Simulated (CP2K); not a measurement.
# doublet CHClFNSi+ at 3 levels

Wanted: a comparison of 3 runs (AM1, PM6, GFN1-xTB) of doublet CHClFNSi+. 

Program for the calculation: CP2K 2026.2.

5 further runs of the same task are left out: 1 that didn't finish, 4 set aside as unsound or not needed.

## Step 1: The system as given

The species is CHClFNSi+ (6 atoms), meant as a doublet with charge +1. As SMILES of the parent species, `FC1=N[SiH]1Cl`. Geometry: relaxed at PBE0-D4/def2-TZVP. That shape belongs to the parent species and isn't relaxed for this state.

Bond lengths: F1–C2 1.310 Å, C2–N3 1.270 Å, C2–Si4 1.756 Å, N3–Si4 1.774 Å, Si4–Cl5 2.023 Å, Si4–H6 1.469 Å. Angles: F1–C2–N3 128.1°, F1–C2–Si4 162.2°, N3–C2–Si4 69.7°, C2–N3–Si4 68.1°, C2–Si4–N3 42.2°, C2–Si4–Cl5 123.2°, N3–Si4–Cl5 119.8°, C2–Si4–H6 125.2°, N3–Si4–H6 120.9°, Cl5–Si4–H6 109.4°.

## Step 2: The energy at AM1 (run 1)

Input file qs.inp:

```
&GLOBAL
  PROJECT_NAME qs
  RUN_TYPE ENERGY
  PRINT_LEVEL MEDIUM
&END GLOBAL

&FORCE_EVAL
  METHOD QS
  &DFT
    CHARGE 1
    MULTIPLICITY 2
    UNRESTRICTED_KOHN_SHAM T
    &QS
      METHOD AM1
      EPS_DEFAULT 1.0E-10
      &SE
        &COULOMB
          CUTOFF [angstrom] 50
          RC_RANGE [angstrom] 0
        &END COULOMB
        &EXCHANGE
          CUTOFF [angstrom] 50
          RC_RANGE [angstrom] 0
        &END EXCHANGE
      &END SE
    &END QS
    &POISSON
      PERIODIC NONE
      POISSON_SOLVER ANALYTIC
    &END POISSON
    &SCF
      SCF_GUESS ATOMIC
      EPS_SCF 1.0E-07
      MAX_SCF 100
      ADDED_MOS 8
      &DIAGONALIZATION
        ALGORITHM STANDARD
      &END DIAGONALIZATION
      &MIXING
        METHOD DIRECT_P_MIXING
        ALPHA 0.4
      &END MIXING
    &END SCF
    &PRINT
      &MOMENTS
        PERIODIC F
        REFERENCE COM
        MAX_MOMENT 1
      &END MOMENTS
      &MO ON
        ENERGIES T
        OCCUPATION_NUMBERS T
        NDIGITS 6
        &EACH
          QS_SCF 0
        &END EACH
        ADD_LAST NUMERIC
      &END MO
      &HIRSHFELD OFF
      &END HIRSHFELD
    &END PRINT
  &END DFT
  &SUBSYS
    &CELL
      ABC [angstrom] 10.1 12.4 10.6
      PERIODIC NONE
    &END CELL
    &COORD
      F      0.158300    -2.281300    -0.638700
      C      0.216600    -1.043700    -0.212100
      N      1.240300    -0.391700     0.161000
      Si    -0.233900     0.593200     0.234800
      Cl    -0.525700     2.070200    -1.116500
      H     -0.813600     0.989400     1.525400
    &END COORD
    &TOPOLOGY
      &CENTER_COORDINATES
      &END CENTER_COORDINATES
    &END TOPOLOGY
  &END SUBSYS
&END FORCE_EVAL
```

Started as:

```console
$ OMP_NUM_THREADS=1 cp2k.psmp -i qs.inp -o qs.out
```

The program printed:

```text
CP2K| version string:                                       CP2K version 2026.2
[...]
 GLOBAL| Method name                                                        CP2K
[...]
 GLOBAL| Run type                                                         ENERGY
[...]
 *** WARNING in qs_environment.F:2210 :: More added MOs requested than     ***
 *** available. The full set of unoccupied MOs will be used. Use           ***
 *** 'ADDED_MOS -1' to always use all available MOs and to get rid of this ***
[...]
                             - Atoms:                                          6
[...]
                             - Spherical basis functions:                     21
[...]
 Number of electrons:                                                         14
[...]
     1 P_Mix/Diag. 0.40E+00    0.0     0.43021716       -41.9118529609 -4.19E+01
[...]
    62 DIIS/Diag.  0.99E-07    0.0     0.00000010       -47.0771246636 -4.97E-14
  *** SCF run converged in    62 steps ***
  Core-core repulsion energy [eV]:                           1728.94221738481656
  Core Hamiltonian energy [eV]:                             -2067.40787175424703
  Two-electron integral energy [eV]:                        -1885.13611142936179
  Electronic energy [eV]:                                   -3009.97592746892769
  Total energy [eV]:                                        -1281.03371008411159
  Atomic reference energy [eV]:                              1289.45721898981355
  Heat of formation [kcal/mol]:                               194.25074542281956
[...]
 SE_DIPOLE| Moment [Debye]          0.97494309       0.66246379      -2.51931890
 SE_DIPOLE| Derivative [a.u.]       0.00000000       0.00000000       0.00000000
 ENERGY| Total FORCE_EVAL ( QS ) energy [hartree]            -47.077124663597729
[...]
```

It took 0.4 s on 1 thread of Arm Neoverse V1, shared host.

## Step 3: The energy at PM6 (run 2)

Input file calc.inp:

```
&GLOBAL
  PROJECT calc
  RUN_TYPE ENERGY
  PRINT_LEVEL MEDIUM
&END
&FORCE_EVAL
  METHOD QS
  &DFT
    CHARGE 1
    MULTIPLICITY 2
    UNRESTRICTED_KOHN_SHAM T
    &QS
      METHOD PM6
      EPS_DEFAULT 1.0E-10
      &SE
        &COULOMB
          CUTOFF [angstrom] 50
          RC_RANGE [angstrom] 0
        &END
        &EXCHANGE
          CUTOFF [angstrom] 50
          RC_RANGE [angstrom] 0
        &END
      &END
    &END
    # isolated system
    &POISSON
      PERIODIC NONE
      POISSON_SOLVER ANALYTIC
    &END
    &SCF
      SCF_GUESS ATOMIC
      EPS_SCF 1.0E-07
      MAX_SCF 150
      ADDED_MOS 8
      &DIAGONALIZATION
        ALGORITHM STANDARD
      &END
      &MIXING
        METHOD DIRECT_P_MIXING
        ALPHA 0.4
      &END
    &END
    # extra output
    &PRINT
      &MOMENTS
        PERIODIC F
        REFERENCE COM
        MAX_MOMENT 1
      &END
      &MO ON
        ENERGIES T
        OCCUPATION_NUMBERS T
        NDIGITS 6
        &EACH
          QS_SCF 0
        &END
        ADD_LAST NUMERIC
      &END
      &HIRSHFELD OFF
      &END
    &END
  &END
  &SUBSYS
    # box in angstrom
    &CELL
      ABC 10.1 12.4 10.6
      PERIODIC NONE
    &END
    &COORD
      F      4.994950     4.024250     4.456850
      C      5.053250     5.261850     4.883450
      N      6.076950     5.913850     5.256550
      Si     4.602750     6.898750     5.330350
      Cl     4.310950     8.375750     3.979050
      H      4.023050     7.294950     6.620950
    &END
  &END
&END
```

Started as:

```console
$ OMP_NUM_THREADS=1 cp2k.psmp -i calc.inp -o calc.out
```

The program printed:

```text
CP2K| version string:                                       CP2K version 2026.2
[...]
 GLOBAL| Method name                                                        CP2K
[...]
 GLOBAL| Run type                                                         ENERGY
[...]
                             - Atoms:                                          6
[...]
                             - Spherical basis functions:                     31
[...]
 Number of electrons:                                                         14
[...]
     1 P_Mix/Diag. 0.40E+00    0.0     0.37276204       -36.3487575433 -3.63E+01
[...]
    37 DIIS/Diag.  0.11E-06    0.0     0.00000010       -40.5857550454 -5.68E-14
  *** SCF run converged in    37 steps ***
  Core-core repulsion energy [eV]:                           1618.29285469701699
  Core Hamiltonian energy [eV]:                             -1763.05990039103540
  Two-electron integral energy [eV]:                        -1919.25502790798123
  Electronic energy [eV]:                                   -2722.68741434502590
  Total energy [eV]:                                        -1104.39455964800891
  Atomic reference energy [eV]:                              1112.24170898981333
  Heat of formation [kcal/mol]:                               180.95957707812968
[...]
 SE_DIPOLE| Moment [Debye]          0.73839179       0.51731631      -2.34622876
 SE_DIPOLE| Derivative [a.u.]       0.00000000       0.00000000       0.00000000
 ENERGY| Total FORCE_EVAL ( QS ) energy [hartree]            -40.585755045380267
[...]
```

Wall time 0.36 s (1 thread of Arm Neoverse V1, shared host).

## Step 4: The energy at GFN1-xTB (run 3)

Input file job.inp:

```
&GLOBAL
   PROJECT job
   RUN_TYPE ENERGY
   PRINT_LEVEL MEDIUM
&END GLOBAL
&FORCE_EVAL
   METHOD Quickstep
   &DFT
      CHARGE 1
      MULTIPLICITY 2
      UKS T
      &QS
         METHOD XTB
         EPS_DEFAULT 1.0E-10
         &XTB
            GFN_TYPE 1
            CHECK_ATOMIC_CHARGES F
         &END XTB
      &END QS
      &POISSON
         PERIODIC NONE
         POISSON_SOLVER ANALYTIC
      &END POISSON
      # self-consistent field
      &SCF
         SCF_GUESS ATOMIC
         EPS_SCF 1.0E-07
         MAX_SCF 50
         &OT ON
            MINIMIZER DIIS
            PRECONDITIONER FULL_SINGLE_INVERSE
         &END OT
         &OUTER_SCF
            EPS_SCF 1.0E-07
            MAX_SCF 8
         &END OUTER_SCF
      &END SCF
      &PRINT
         &MOMENTS
            PERIODIC F
            REFERENCE COM
            MAX_MOMENT 1
         &END MOMENTS
         &MO_CUBES
            NLUMO 3
            NHOMO -1
            WRITE_CUBE F
         &END MO_CUBES
         &HIRSHFELD OFF
         &END HIRSHFELD
      &END PRINT
   &END DFT
   # structure
   &SUBSYS
      &CELL
         ABC [angstrom] 18.1 20.4 18.6
         PERIODIC NONE
      &END CELL
      &COORD
         F      8.994950     8.024250     8.456850
         C      9.053250     9.261850     8.883450
         N     10.076950     9.913850     9.256550
         Si     8.602750    10.898750     9.330350
         Cl     8.310950    12.375750     7.979050
         H      8.023050    11.294950    10.620950
      &END COORD
   &END SUBSYS
&END FORCE_EVAL
```

Started as:

```console
$ OMP_NUM_THREADS=1 cp2k.psmp -i job.inp -o job.out
```

The program printed:

```text
CP2K| version string:                                       CP2K version 2026.2
[...]
 GLOBAL| Method name                                                        CP2K
[...]
 GLOBAL| Run type                                                         ENERGY
[...]
                             - Atoms:                                          6
[...]
                             - Spherical basis functions:                     32
[...]
 Number of electrons:                                                         14
[...]
     1 OT DIIS     0.80E-01    0.0     0.10463263       -16.2772261429 -1.63E+01
[...]
    32 OT DIIS     0.80E-01    0.0     0.00000008       -16.5851166312 -1.66E-12
  *** SCF run converged in    32 steps ***
[...]
 TB_DIPOLE| Moment [Debye]         -1.59923836       1.71522452       1.77008267
 TB_DIPOLE| Derivative [a.u.]       0.00000000       0.00000000       0.00000000
[...]
 ENERGY| Total FORCE_EVAL ( QS ) energy [hartree]            -16.585116631199725
[...]
```

It took 0.85 s on 1 thread of Arm Neoverse V1, shared host.

## Step 5: Overview of the runs

| run | level | iteration cap | solver | energy (Eh) | HOMO energy (eV) | LUMO energy (eV) | heat of formation (kcal/mol) | wall time |
| --- | --- | --- | --- | --- | --- | --- | --- | --- |
| 1 | AM1 | 100 | DIAG | -47.077125 | -17.49 | -8.84 | 194.3 | 0.4 s |
| 2 | PM6 | 150 | DIAG | -40.585755 | -16.51 | -8.11 | 181.0 | 0.36 s |
| 3 | GFN1-xTB | 50 | OT | -16.585117 | -17.16 | – | – | 0.85 s |

## Step 6: What came out

| quantity | value |
| --- | --- |
| run 3: total energy | -16.58512 Eh |
| run 3: HOMO energy (highest over α and β) | -17.16 eV |
| run 3: dispersion energy | -5.50 kJ/mol |

What this shows: Force-field and semi-empirical energies have zeros of their own, so their totals don't compare. All runs together took 1.6 s, the longest 0.85 s.
